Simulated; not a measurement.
# YbAgSe2: the cost of one run

Method: DFT PBE+U (U_eff = 6 eV on Yb 4f), scalar-relativistic, plane waves, PAW.

## Step 1: The structure to begin with

Symmetry: P2_12_12_1, No. 19, orthorhombic system. The conventional cell has a = 4.365 Å, b = 6.720 Å, c = 13.845 Å, α = 90.00°, β = 90.00°, γ = 90.00°. Around Yb (site symmetry 1) lie 6 Se at 2.89 to 3.01 Å. Around Ag (site symmetry 1) lie 4 Se at 2.64 to 2.66 Å. Se (site symmetry 1) is surrounded by 2 Ag at 2.64 to 2.66 Å and 3 Yb at 2.89 to 2.95 Å. Se (site symmetry 1) is surrounded by 2 Ag at 2.65 to 2.66 Å and 3 Yb at 2.92 to 3.01 Å.

Structure file:

```
CELL_PARAMETERS angstrom
4.36511 0.00000 0.00000
0.00000 6.72034 0.00000
0.00000 0.00000 13.84485
ATOMIC_POSITIONS crystal
Yb 0.24679 0.69997 0.62404
Yb 0.74679 0.80003 0.37596
Yb 0.75321 0.19997 0.87596
Yb 0.25321 0.30003 0.12404
Ag 0.50217 0.70324 0.87227
Ag 0.00217 0.79676 0.12773
Ag 0.49783 0.20324 0.62773
Ag 0.99783 0.29676 0.37227
Se 0.74037 0.90387 0.72477
Se 0.24037 0.59613 0.27523
Se 0.25963 0.40386 0.77523
Se 0.75963 0.09613 0.22477
Se 0.76149 0.48730 0.52258
Se 0.26149 0.01270 0.47742
Se 0.23851 0.98730 0.97742
Se 0.73851 0.51270 0.02258
```

The moments start at Yb 1.00 μB.

## Step 2: First run, at the start cell

input.yaml reads:

```yaml
crystal:
  lattice:
    - [4.365113, 0.0, 0.0]
    - [0.0, 6.720339, 0.0]
    - [0.0, 0.0, 13.844847]
  atoms:
    - { symbol: Yb, position: [0.246793, 0.699973, 0.62404], spin: 1.0 }
    - { symbol: Yb, position: [0.746793, 0.800027, 0.37596], spin: 1.0 }
    - { symbol: Yb, position: [0.753207, 0.199973, 0.87596], spin: 1.0 }
    - { symbol: Yb, position: [0.253207, 0.300027, 0.12404], spin: 1.0 }
    - { symbol: Ag, position: [0.502168, 0.703241, 0.872268] }
    - { symbol: Ag, position: [0.002168, 0.796759, 0.127732] }
    - { symbol: Ag, position: [0.497832, 0.203241, 0.627732] }
    - { symbol: Ag, position: [0.997832, 0.296759, 0.372268] }
    - { symbol: Se, position: [0.740369, 0.903865, 0.724767] }
    - { symbol: Se, position: [0.240369, 0.596135, 0.275233] }
    - { symbol: Se, position: [0.259631, 0.403865, 0.775233] }
    - { symbol: Se, position: [0.759631, 0.096135, 0.224767] }
    - { symbol: Se, position: [0.761494, 0.487303, 0.522576] }
    - { symbol: Se, position: [0.261494, 0.012697, 0.477424] }
    - { symbol: Se, position: [0.238506, 0.987303, 0.977424] }
    - { symbol: Se, position: [0.738506, 0.512697, 0.022576] }
basis:
  ecutwfc: 420
  ecutrho_ratio: 4
kpoints:
  mp_grid: { grid: [3, 2, 1] }
hamiltonian:
  xc: pbe
  hubbard: { sites: [{ species: Yb, l: f, u_eff: 6.0 }] }
scf:
  occupations: { method: gaussian, width: 0.05 }
output:
  forces: true
  stress: true
  eigenvalues: true
  populations: true
  hubbard: { sites: [{ species: Yb, l: f }] }
magnetization:
  spin_polarized: true
```

Run with:

```bash
$ dft run input.yaml --threads 8 --pin off --max-ram 22528MiB --backend cpu --events-out ev --progress --plain --runs-dir out
```

What time and memory should one allow on 8 threads of Intel Xeon Platinum 8259CL at 2.50GHz (Skylake/Cascade Lake), shared host?

About 4 min, with a peak of 2.6 GiB.
